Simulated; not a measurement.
**AsI3: what a guessed cell relaxes into**

Program: an electronic-structure code. Level of theory: DFT PBE, scalar-relativistic, plane waves, PAW. These are calculated values, not measurements.

## 1. The structure to begin with

It takes space group P4/mmm (No. 123, tetragonal). The conventional cell has a = 5.386 Å, b = 5.386 Å, c = 5.228 Å, α = 90.00°, β = 90.00°, γ = 90.00°. As (site symmetry 4/mmm) has 12 I at 3.75 to 3.81 Å as nearest neighbours. I (site symmetry 4/mmm) is surrounded by 8 I at 3.75 Å and 4 As at 3.81 Å. I (site symmetry mmm) has 4 As at 3.75 Å and 8 I at 3.75 to 3.81 Å as nearest neighbours.

As a file:

```cif
data_structure
_symmetry_space_group_name_H-M 'P 1'
_symmetry_Int_Tables_number 1
_cell_length_a 5.3862
_cell_length_b 5.3862
_cell_length_c 5.2282
_cell_angle_alpha 90.000
_cell_angle_beta 90.000
_cell_angle_gamma 90.000
_cell_volume 151.68
loop_
_atom_site_label
_atom_site_type_symbol
_atom_site_fract_x
_atom_site_fract_y
_atom_site_fract_z
_atom_site_occupancy
As1 As 0.00000 0.00000 0.00000 1
I1 I 0.50000 0.50000 0.00000 1
I2 I 0.50000 0.00000 0.50000 1
I3 I 0.00000 0.50000 0.50000 1
```

The cell is invented: species swapped into a database cell of InPd3 (P4/mmm, No. 123), with As on the In sites and I on the Pd sites. Its size is a rough estimate.

## 2. Probe: one point on a coarse mesh

Contents of input.yaml:

```yaml
crystal:
  lattice:
    - [5.38623646, 0.0, 0.0]
    - [0.0, 5.38623646, 0.0]
    - [0.0, 0.0, 5.2282288]
  atoms:
    - { symbol: As, position: [0.0, 0.0, 0.0] }
    - { symbol: I, position: [0.5, 0.5, 0.0] }
    - { symbol: I, position: [0.5, 0.0, 0.5] }
    - { symbol: I, position: [0.0, 0.5, 0.5] }
basis:
  ecutwfc: 420
kpoints:
  mp_grid: { grid: [4, 4, 4] }
hamiltonian:
  xc: pbe
scf:
  occupations: { method: gaussian, width: 0.1 }
  lower_state_search: "off"
output:
  forces: true
  stress: true
  eigenvalues: true
```

On the command line:

```bash
$ dft run input.yaml --threads 1 --pin off --max-ram 2048MiB --backend cpu --events-out ev --progress --plain --runs-dir out
```

Q: Estimate wall time and peak memory on 1 thread of Arm Neoverse V1, shared host.

About 5.7 s, with a peak of 0.41 GiB.
